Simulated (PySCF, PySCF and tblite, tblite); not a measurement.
# C5H8GeN2: telling isomers apart by computed NMR, part 2 of 4

PySCF and tblite. Atoms count from 0. Earlier steps stand in the parts before.

### Step 10. GFN2-xTB relaxation, isomer C, conformer 1

What the job is given:

```
{"job": {"xc": "GFN2-xTB", "basis": "xTB", "kind": "relax"}, "charge": 0, "multiplicity": 1}
C     -2.470600    -1.030900     0.127600
C     -1.326700    -0.095800    -0.071000
C     -0.002600    -0.559300     0.124100
C      1.037100     0.353900    -0.069700
Ge     2.852800    -0.212200     0.217200
N      0.766800     1.637900    -0.387100
C     -0.505800     2.069500    -0.556700
N     -1.535000     1.205700    -0.386400
H     -2.535200    -1.338600     1.194700
H     -2.352700    -1.931000    -0.501700
H     -3.432900    -0.530600    -0.157300
H      0.181300    -1.588100     0.396900
H      3.208900    -0.070400     1.720900
H      3.802900     0.680700    -0.638100
H      3.007800    -1.681000    -0.224000
H     -0.703500     3.099000    -0.800600
```

Output:

```text
step      E/eV     max force
  0    -612.85379    3.751
  1    -613.07289    1.359
  2    -613.13948    1.082
  3    -613.20367    0.581
  4    -613.21698    0.371
  5    -613.22816    0.123
  6    -613.22957    0.119
  7    -613.23224    0.110
  8    -613.23344    0.104
  9    -613.23498    0.103
 10    -613.23615    0.095
 11    -613.23739    0.097
 12    -613.23843    0.072
 13    -613.23940    0.065
 14    -613.24041    0.093
 15    -613.24163    0.123
 16    -613.24296    0.125
 17    -613.24414    0.096
 18    -613.24500    0.090
 19    -613.24562    0.061
 20    -613.24621    0.070
 21    -613.24686    0.078
 22    -613.24754    0.077
 23    -613.24818    0.082
 24    -613.24872    0.062
 25    -613.24918    0.075
 26    -613.24963    0.074
 27    -613.25018    0.063
 28    -613.25083    0.082
 29    -613.25145    0.068
 30    -613.25192    0.041
 31    -613.25226    0.042
 32    -613.25254    0.047
 33    -613.25278    0.038
 34    -613.25278    0.038
 35    -613.25287    0.028
 36    -613.25300    0.020
 37    -613.25304    0.024
 38    -613.25315    0.018
 39    -613.25320    0.017
 40    -613.25325    0.018
 41    -613.25329    0.021
 42    -613.25332    0.019
 43    -613.25334    0.013
 44    -613.25336    0.011
 45    -613.25337    0.009
 46    -613.25338    0.010
 47    -613.25339    0.009
 48    -613.25340    0.007
 49    -613.25340    0.007
 50    -613.25341    0.007
 51    -613.25342    0.008
 52    -613.25343    0.008
 53    -613.25344    0.007
 54    -613.25344    0.005
 55    -613.25345    0.005
 56    -613.25345    0.004
 57    -613.25346    0.005
 58    -613.25346    0.006
 59    -613.25346    0.005
 60    -613.25347    0.004
```

The energy fell by 0.400 eV, and the atoms moved 0.11 Å (root mean square).

### Step 11. Shieldings, isomer C, conformer 1: KT3/pcSseg-1 in water

What the job is given:

```
{"job": {"xc": "KT3", "basis": "pcSseg-1", "solvent": "water", "kind": "nmr", "pop": false}, "charge": 0, "multiplicity": 1}
C     -2.538042    -0.978222     0.109421
C     -1.332421    -0.112338    -0.050702
C     -0.040795    -0.600332     0.136395
C      1.012339     0.282837    -0.032249
Ge     2.904264    -0.152310     0.194667
N      0.792396     1.555642    -0.361529
C     -0.463388     1.923963    -0.515876
N     -1.530470     1.160000    -0.379272
H     -2.628870    -1.298422     1.146523
H     -2.449105    -1.868147    -0.510869
H     -3.427052    -0.422049    -0.172201
H      0.142301    -1.632480     0.400490
H      3.298501    -0.011750     1.628253
H      3.721830     0.776464    -0.625271
H      3.171885    -1.572460    -0.194663
H     -0.640971     2.958548    -0.784530
```

Output:

```text
coarse grid: 63336 points
cycle   1  E = -2394.3477447471  dE =  4.579e-01  |g| = 7.077e-01  |ddm| = 3.963e+00
cycle   2  E = -2394.2642696999  dE =  8.348e-02  |g| = 9.048e-01  |ddm| = 1.391e+00
cycle   3  E = -2394.4171451197  dE = -1.529e-01  |g| = 1.885e-01  |ddm| = 8.990e-01
cycle   4  E = -2394.4236942638  dE = -6.549e-03  |g| = 8.209e-02  |ddm| = 1.737e-01
cycle   5  E = -2394.4250778571  dE = -1.384e-03  |g| = 2.076e-02  |ddm| = 8.007e-02
cycle   6  E = -2394.4251806680  dE = -1.028e-04  |g| = 7.730e-03  |ddm| = 2.561e-02
cycle   7  E = -2394.4251951492  dE = -1.448e-05  |g| = 1.848e-03  |ddm| = 7.749e-03
cycle   8  E = -2394.4251957930  dE = -6.439e-07  |g| = 7.354e-04  |ddm| = 2.197e-03
final grid: 134040 points
cycle   9  E = -2394.4251500565  dE =  6.105e-07  |g| = 1.734e-03  |ddm| = 3.563e-03
cycle  10  E = -2394.4251461667  dE =  3.890e-06  |g| = 4.173e-03  |ddm| = 5.605e-03
cycle  11  E = -2394.4251508659  dE = -4.699e-06  |g| = 2.009e-04  |ddm| = 3.958e-03
cycle  12  E = -2394.4251508761  dE = -1.022e-08  |g| = 3.879e-05  |ddm| = 1.974e-04
cycle  13  E = -2394.4251508765  dE = -3.938e-10  |g| = 9.917e-06  |ddm| = 4.503e-05
converged SCF energy = -2394.4251508765

GIAO shielding tensors (ppm)
atom      isotropic    diamagn.    paramagn.     s11        s22        s33       span
  0 C      158.141     248.437     -90.296    134.542    151.793    188.088     53.546
  1 C       26.216     258.490    -232.274    -63.557     -7.338    149.544    213.101
  2 C       60.685     256.309    -195.624    -49.851     68.442    163.463    213.314
  3 C       21.956     258.678    -236.722    -66.131     -8.232    140.231    206.362
  4 Ge    1562.922    2757.842   -1194.920   1454.500   1566.195   1668.072    213.572
  5 N      -43.616     335.168    -378.784   -260.561   -146.694    276.408    536.969
  6 C       34.387     253.434    -219.047    -51.273     36.560    117.874    169.147
  7 N      -29.641     335.093    -364.734   -222.862   -123.605    257.543    480.405
  8 H       28.762      28.726       0.036     24.855     27.745     33.686      8.831
  9 H       28.826      29.002      -0.177     24.579     28.269     33.629      9.049
 10 H       29.510      28.373       1.137     25.464     28.406     34.660      9.197
 11 H       23.998      35.816     -11.819     20.314     20.920     30.759     10.446
 12 H       27.732      28.750      -1.018     21.957     22.815     38.423     16.466
 13 H       28.010      28.748      -0.738     21.261     23.478     39.290     18.029
 14 H       27.675      28.950      -1.276     20.849     23.538     38.638     17.788
 15 H       22.713      30.096      -7.383     17.643     24.461     26.034      8.391
```

Run time: 38 s. Hardware: 1 thread of Arm Neoverse N1, shared host; peak memory 0.89 GiB.

Key values: HOMO -5.91 eV, LUMO -2.08 eV; dipole 3.28 D.

### Step 12. Single-point energy, isomer C, conformer 1: PBE0/def2-SVP in water

Changed since step 11:

```diff
@@ -1,2 +1,2 @@
-{"job": {"xc": "KT3", "basis": "pcSseg-1", "solvent": "water", "kind": "nmr", "pop": false}, "charge": 0, "multiplicity": 1}
+{"job": {"xc": "PBE0", "basis": "def2-SVP", "solvent": "water", "kind": "sp"}, "charge": 0, "multiplicity": 1}
 C     -2.538042    -0.978222     0.109421
```

Output:

```text
coarse grid: 63336 points
cycle   1  E = -2380.6981360943  dE =  6.728e-01  |g| = 5.001e-01  |ddm| = 4.480e+00
cycle   2  E = -2380.6853303432  dE =  1.281e-02  |g| = 5.770e-01  |ddm| = 8.885e-01
cycle   3  E = -2380.7424743058  dE = -5.714e-02  |g| = 6.568e-02  |ddm| = 4.726e-01
cycle   4  E = -2380.7432058441  dE = -7.315e-04  |g| = 3.278e-02  |ddm| = 7.451e-02
cycle   5  E = -2380.7434178057  dE = -2.120e-04  |g| = 6.805e-03  |ddm| = 3.385e-02
cycle   6  E = -2380.7434274900  dE = -9.684e-06  |g| = 3.089e-03  |ddm| = 9.633e-03
final grid: 134040 points
cycle   7  E = -2380.7434148925  dE =  3.582e-06  |g| = 4.884e-03  |ddm| = 7.746e-03
cycle   8  E = -2380.7434040059  dE =  1.089e-05  |g| = 8.164e-03  |ddm| = 1.245e-02
cycle   9  E = -2380.7434208192  dE = -1.681e-05  |g| = 5.499e-04  |ddm| = 7.971e-03
cycle  10  E = -2380.7434208878  dE = -6.854e-08  |g| = 5.772e-05  |ddm| = 5.058e-04
cycle  11  E = -2380.7434208886  dE = -8.022e-10  |g| = 1.411e-05  |ddm| = 6.458e-05
converged SCF energy = -2380.7434208886
```

Wall time 19 s (1 thread of Arm Neoverse N1, shared host); peak memory 0.78 GiB.

This run: HOMO -7.14 eV, LUMO -1.14 eV; dipole 3.29 D.

### Step 13. Averages, isomer C: properties at KT3/pcSseg-1 in water

What the job is given:

```
{"job": {"study": "conf", "smiles": "Cc1c[c]([GeH3])ncn1", "search": {"seed": 1284, "n_embed": 45, "ff_keep": 10, "window": 2.5, "nmax": 2, "temps": [250, 298.15, 350], "t_ref": 298.15, "order": 0.0005}, "level": {"nmr": {"xc": "KT3", "basis": "pcSseg-1", "solvent": "water"}, "sp": {"xc": "PBE0", "basis": "def2-SVP", "solvent": "water"}}, "kind": "conf"}, "charge": 0, "multiplicity": 1}
C     -2.538042    -0.978222     0.109421
C     -1.332421    -0.112338    -0.050702
C     -0.040795    -0.600332     0.136395
C      1.012339     0.282837    -0.032249
Ge     2.904264    -0.152310     0.194667
N      0.792396     1.555642    -0.361529
C     -0.463388     1.923963    -0.515876
N     -1.530470     1.160000    -0.379272
H     -2.628870    -1.298422     1.146523
H     -2.449105    -1.868147    -0.510869
H     -3.427052    -0.422049    -0.172201
H      0.142301    -1.632480     0.400490
H      3.298501    -0.011750     1.628253
H      3.721830     0.776464    -0.625271
H      3.171885    -1.572460    -0.194663
H     -0.640971     2.958548    -0.784530
```

Output:

```text
conformer  sym    E(xTB)   E(DFT)   G(298.15 K)  weight  dipole/D
    1     C1      0.000    0.000    0.000   1.0000    3.285

mean shielding (ppm) by class
class atoms           250 K   298.15 K      350 K
  0 C  0            158.141    158.141    158.141
  1 C  1             26.216     26.216     26.216
  2 C  2             60.685     60.685     60.685
  3 C  3             21.956     21.956     21.956
  4 Ge 4           1562.922   1562.922   1562.922
  5 N  5            -43.616    -43.616    -43.616
  6 C  6             34.387     34.387     34.387
  7 N  7            -29.641    -29.641    -29.641
  8 H  8,9,10        29.032     29.032     29.032
  9 H  11            23.998     23.998     23.998
 10 H  12,13,14      27.806     27.806     27.806
 11 H  15            22.713     22.713     22.713
```

The search (ETKDG and KDG, UFF, GFN2-xTB) embedded 45 structures, kept 1 distinct ones after the force field and 1 after xTB; 1 was carried on (window 2.5 kcal/mol at the search's own energies). Energies: PBE0/def2-SVP in water with D3(BJ).

The conformers at 298 K:

```
no.  group  mirror pair  ΔE xTB  ΔE DFT    ΔG  weight (%)  μ (D)     A, B, C (GHz)
  1     C1           no    0.00    0.00  0.00       100.0   3.29  3.61, 0.73, 0.62
```

Energies in kcal/mol. ΔG holds xTB vibrations and rotation, symmetry numbers and mirror pairs.

Shifts against references run at the same level (13C TMS 185.6, 1H TMS 31.74 ppm of shielding), by class of atoms, at 298 K:

```
        atoms                                              environment    average
           C3      substituted aromatic carbon next to a ring nitrogen      163.6
           C1      substituted aromatic carbon next to a ring nitrogen      159.3
           C6                 aromatic CH between two ring heteroatoms      151.2
           C2                                              aromatic CH      124.9
           C0                        methyl carbon on an aromatic ring       27.4
          H15  hydrogen on an aromatic CH between two ring heteroatoms       9.02
          H11                               hydrogen on an aromatic CH       7.74
H12, H13, H14                      hydrogen on a germanium bonded to C       3.93
  H8, H9, H10          hydrogen on a methyl carbon on an aromatic ring       2.71
          Ge4                               germanium bonded to C, 3 H   1563 (σ)
           N5                              pyridine-type ring nitrogen  -43.6 (σ)
           N7                              pyridine-type ring nitrogen  -29.6 (σ)
```

Effective distances for nuclear Overhauser effects, ⟨r⁻⁶⟩^(−1/6) over all pairs of two classes (Å): H8···H11 2.98; H11···H12 3.50.

### Step 14. GFN2-xTB relaxation, isomer D, conformer 1

What the job is given:

```
{"job": {"xc": "GFN2-xTB", "basis": "xTB", "kind": "relax"}, "charge": 0, "multiplicity": 1}
C     -2.853500    -0.091000     0.056200
C     -1.370100    -0.061500    -0.030900
C     -0.688600     0.910900    -0.760900
N      0.659200     0.948100    -0.798300
C      1.387800     0.024200    -0.091800
Ge     3.297700     0.112500    -0.126000
N      0.763500    -0.913000     0.649000
C     -0.586700    -0.973900     0.710900
H     -3.303100     0.291300    -0.884400
H     -3.201400     0.548400     0.906000
H     -3.232500    -1.126000     0.215100
H     -1.258100     1.654700    -1.318600
H      3.784000     1.034100     1.035500
H      3.890600    -1.310600     0.066300
H      3.772500     0.696300    -1.481000
H     -1.069000    -1.735600     1.329500
```

Output:

```text
step      E/eV     max force
  0    -612.91758    3.593
  1    -613.13867    0.900
  2    -613.18973    0.526
  3    -613.23002    0.589
  4    -613.24608    0.459
  5    -613.25858    0.205
  6    -613.26197    0.131
  7    -613.26408    0.091
  8    -613.26500    0.065
  9    -613.26571    0.065
 10    -613.26637    0.063
 11    -613.26692    0.055
 12    -613.26726    0.039
 13    -613.26726    0.039
 14    -613.26741    0.036
 15    -613.26774    0.035
 16    -613.26783    0.029
 17    -613.26796    0.021
 18    -613.26804    0.028
 19    -613.26813    0.032
 20    -613.26821    0.030
 21    -613.26826    0.016
 22    -613.26830    0.013
 23    -613.26833    0.013
 24    -613.26836    0.011
 25    -613.26837    0.006
 26    -613.26838    0.006
 27    -613.26838    0.006
 28    -613.26839    0.006
 29    -613.26839    0.007
 30    -613.26840    0.009
 31    -613.26842    0.009
 32    -613.26843    0.009
 33    -613.26843    0.006
 34    -613.26844    0.003
```

Gain 0.351 eV; displacement 0.05 Å root mean square.

### Step 15. Shieldings, isomer D, conformer 1: KT3/pcSseg-1 in water

What the job is given:

```
{"job": {"xc": "KT3", "basis": "pcSseg-1", "solvent": "water", "kind": "nmr", "pop": false}, "charge": 0, "multiplicity": 1}
C     -2.852536    -0.089446     0.056423
C     -1.361443    -0.053688    -0.004740
C     -0.664699     0.893585    -0.750471
N      0.655089     0.937414    -0.790957
C      1.317917     0.033434    -0.085076
Ge     3.261121     0.110733    -0.125564
N      0.758579    -0.913502     0.653366
C     -0.561293    -0.955243     0.692340
H     -3.285384     0.296862    -0.863666
H     -3.202864     0.531178     0.881912
H     -3.207160    -1.104210     0.222836
H     -1.186008     1.640598    -1.338709
H      3.767576     0.985169     0.972443
H      3.829659    -1.250033     0.075002
H      3.720650     0.686709    -1.418680
H     -0.996803    -1.740615     1.300077
```

Output:

```text
coarse grid: 63336 points
cycle   1  E = -2394.3525859140  dE =  4.593e-01  |g| = 6.798e-01  |ddm| = 3.998e+00
cycle   2  E = -2394.2784098517  dE =  7.418e-02  |g| = 8.592e-01  |ddm| = 1.406e+00
cycle   3  E = -2394.4136337021  dE = -1.352e-01  |g| = 1.912e-01  |ddm| = 9.186e-01
cycle   4  E = -2394.4207733278  dE = -7.140e-03  |g| = 7.474e-02  |ddm| = 1.788e-01
cycle   5  E = -2394.4218903290  dE = -1.117e-03  |g| = 1.437e-02  |ddm| = 7.256e-02
cycle   6  E = -2394.4219276270  dE = -3.730e-05  |g| = 8.270e-03  |ddm| = 2.470e-02
cycle   7  E = -2394.4219460518  dE = -1.842e-05  |g| = 1.469e-03  |ddm| = 8.455e-03
cycle   8  E = -2394.4219465063  dE = -4.546e-07  |g| = 4.059e-04  |ddm| = 1.475e-03
final grid: 134040 points
cycle   9  E = -2394.4219369170  dE =  2.313e-08  |g| = 6.929e-04  |ddm| = 2.101e-03
cycle  10  E = -2394.4219366423  dE =  2.746e-07  |g| = 1.245e-03  |ddm| = 1.566e-03
cycle  11  E = -2394.4219370266  dE = -3.843e-07  |g| = 1.745e-04  |ddm| = 1.092e-03
cycle  12  E = -2394.4219370343  dE = -7.722e-09  |g| = 3.433e-05  |ddm| = 1.943e-04
cycle  13  E = -2394.4219370346  dE = -2.947e-10  |g| = 4.484e-06  |ddm| = 3.640e-05
converged SCF energy = -2394.4219370346

GIAO shielding tensors (ppm)
atom      isotropic    diamagn.    paramagn.     s11        s22        s33       span
  0 C      166.462     246.370     -79.908    152.727    159.659    187.001     34.274
  1 C       56.886     268.614    -211.728    -38.979     32.348    177.287    216.266
  2 C       35.299     250.426    -215.127    -64.335     34.333    135.899    200.235
  3 N      -50.438     334.744    -385.183   -265.519   -153.947    268.150    533.669
  4 C       21.213     257.866    -236.654    -41.435     -6.912    111.985    153.420
  5 Ge    1571.398    2756.456   -1185.058   1475.007   1570.940   1668.246    193.239
  6 N      -50.409     334.714    -385.123   -265.585   -153.951    268.308    533.894
  7 C       35.283     250.543    -215.260    -64.378     34.283    135.944    200.322
  8 H       29.447      28.571       0.876     25.064     28.480     34.796      9.731
  9 H       29.152      27.917       1.235     25.893     26.421     35.143      9.250
 10 H       29.441      28.601       0.840     25.056     28.473     34.795      9.739
 11 H       23.052      32.998      -9.946     18.914     22.341     27.900      8.986
 12 H       27.726      28.139      -0.413     22.150     22.685     38.342     16.192
 13 H       27.806      28.221      -0.414     20.966     23.456     38.996     18.030
 14 H       27.810      28.217      -0.406     20.962     23.463     39.005     18.044
 15 H       23.050      33.069     -10.019     18.909     22.339     27.901      8.992
```

Wall time 38 s (1 thread of Arm Neoverse N1, shared host); peak memory 0.92 GiB.

This run: HOMO -5.99 eV, LUMO -2.05 eV; dipole 4.18 D.

### Step 16. Single-point energy, isomer D, conformer 1: PBE0/def2-SVP in water

Changed since step 15:

```diff
@@ -1,2 +1,2 @@
-{"job": {"xc": "KT3", "basis": "pcSseg-1", "solvent": "water", "kind": "nmr", "pop": false}, "charge": 0, "multiplicity": 1}
+{"job": {"xc": "PBE0", "basis": "def2-SVP", "solvent": "water", "kind": "sp"}, "charge": 0, "multiplicity": 1}
 C     -2.852536    -0.089446     0.056423
```

Output:

```text
coarse grid: 63336 points
cycle   1  E = -2380.7011180874  dE =  6.762e-01  |g| = 4.688e-01  |ddm| = 4.473e+00
cycle   2  E = -2380.6896185365  dE =  1.150e-02  |g| = 5.417e-01  |ddm| = 8.319e-01
cycle   3  E = -2380.7391857745  dE = -4.957e-02  |g| = 6.442e-02  |ddm| = 4.415e-01
cycle   4  E = -2380.7399208914  dE = -7.351e-04  |g| = 3.028e-02  |ddm| = 6.907e-02
cycle   5  E = -2380.7400863464  dE = -1.655e-04  |g| = 5.173e-03  |ddm| = 2.962e-02
cycle   6  E = -2380.7400906734  dE = -4.327e-06  |g| = 3.039e-03  |ddm| = 8.530e-03
final grid: 134040 points
cycle   7  E = -2380.7401041398  dE =  4.248e-06  |g| = 5.019e-03  |ddm| = 8.139e-03
cycle   8  E = -2380.7400914215  dE =  1.272e-05  |g| = 8.504e-03  |ddm| = 1.377e-02
cycle   9  E = -2380.7401108416  dE = -1.942e-05  |g| = 3.254e-04  |ddm| = 8.771e-03
cycle  10  E = -2380.7401108648  dE = -2.319e-08  |g| = 3.358e-05  |ddm| = 2.747e-04
cycle  11  E = -2380.7401108651  dE = -2.328e-10  |g| = 6.900e-06  |ddm| = 3.256e-05
converged SCF energy = -2380.7401108651
```

Wall time 19 s (1 thread of Arm Neoverse N1, shared host); peak memory 0.78 GiB.

Key values: HOMO -7.28 eV, LUMO -1.08 eV; dipole 4.30 D.

### Step 17. The ensemble, isomer D: properties at KT3/pcSseg-1 in water

What the job is given:

```
{"job": {"study": "conf", "smiles": "Cc1cn[c]([GeH3])nc1", "search": {"seed": 1284, "n_embed": 45, "ff_keep": 10, "window": 2.5, "nmax": 2, "temps": [250, 298.15, 350], "t_ref": 298.15, "order": 0.0005}, "level": {"nmr": {"xc": "KT3", "basis": "pcSseg-1", "solvent": "water"}, "sp": {"xc": "PBE0", "basis": "def2-SVP", "solvent": "water"}}, "kind": "conf"}, "charge": 0, "multiplicity": 1}
C     -2.852536    -0.089446     0.056423
C     -1.361443    -0.053688    -0.004740
C     -0.664699     0.893585    -0.750471
N      0.655089     0.937414    -0.790957
C      1.317917     0.033434    -0.085076
Ge     3.261121     0.110733    -0.125564
N      0.758579    -0.913502     0.653366
C     -0.561293    -0.955243     0.692340
H     -3.285384     0.296862    -0.863666
H     -3.202864     0.531178     0.881912
H     -3.207160    -1.104210     0.222836
H     -1.186008     1.640598    -1.338709
H      3.767576     0.985169     0.972443
H      3.829659    -1.250033     0.075002
H      3.720650     0.686709    -1.418680
H     -0.996803    -1.740615     1.300077
```

Output:

```text
conformer  sym    E(xTB)   E(DFT)   G(298.15 K)  weight  dipole/D
    1     Cs      0.000    0.000    0.000   1.0000    4.304

mean shielding (ppm) by class
class atoms           250 K   298.15 K      350 K
  0 C  0            166.462    166.462    166.462
  1 C  1             56.886     56.886     56.886
  2 C  2,7           35.291     35.291     35.291
  3 N  3,6          -50.424    -50.424    -50.424
  4 C  4             21.213     21.213     21.213
  5 Ge 5           1571.398   1571.398   1571.398
  6 H  8,9,10        29.347     29.347     29.347
  7 H  11,15         23.051     23.051     23.051
  8 H  12,13,14      27.781     27.781     27.781
```

The search (ETKDG and KDG, UFF, GFN2-xTB) embedded 45 structures, kept 1 distinct ones after the force field and 1 after xTB; 1 was carried on (window 2.5 kcal/mol at the search's own energies). Energies: PBE0/def2-SVP in water with D3(BJ).

The conformers at 298 K:

```
no.  group  mirror pair  ΔE xTB  ΔE DFT    ΔG  weight (%)  μ (D)     A, B, C (GHz)
  1     Cs           no    0.00    0.00  0.00       100.0   4.30  5.61, 0.66, 0.59
```

Energies in kcal/mol. ΔG holds xTB vibrations and rotation, symmetry numbers and mirror pairs.

Shifts against references run at the same level (13C TMS 185.6, 1H TMS 31.74 ppm of shielding), by class of atoms, at 298 K:

```
        atoms                                          environment    average
           C4  substituted aromatic carbon next to a ring nitrogen      164.3
       C2, C7                  aromatic CH next to a ring nitrogen      150.3
           C1                          substituted aromatic carbon      128.7
           C0                    methyl carbon on an aromatic ring       19.1
     H11, H15   hydrogen on an aromatic CH next to a ring nitrogen       8.69
H12, H13, H14                  hydrogen on a germanium bonded to C       3.96
  H8, H9, H10      hydrogen on a methyl carbon on an aromatic ring       2.39
       N3, N6                          pyridine-type ring nitrogen  -50.4 (σ)
          Ge5                           germanium bonded to C, 3 H   1571 (σ)
```

Effective distances for nuclear Overhauser effects, ⟨r⁻⁶⟩^(−1/6) over all pairs of two classes (Å): H8···H11 2.90.

(Continued in part 3 of 4.)
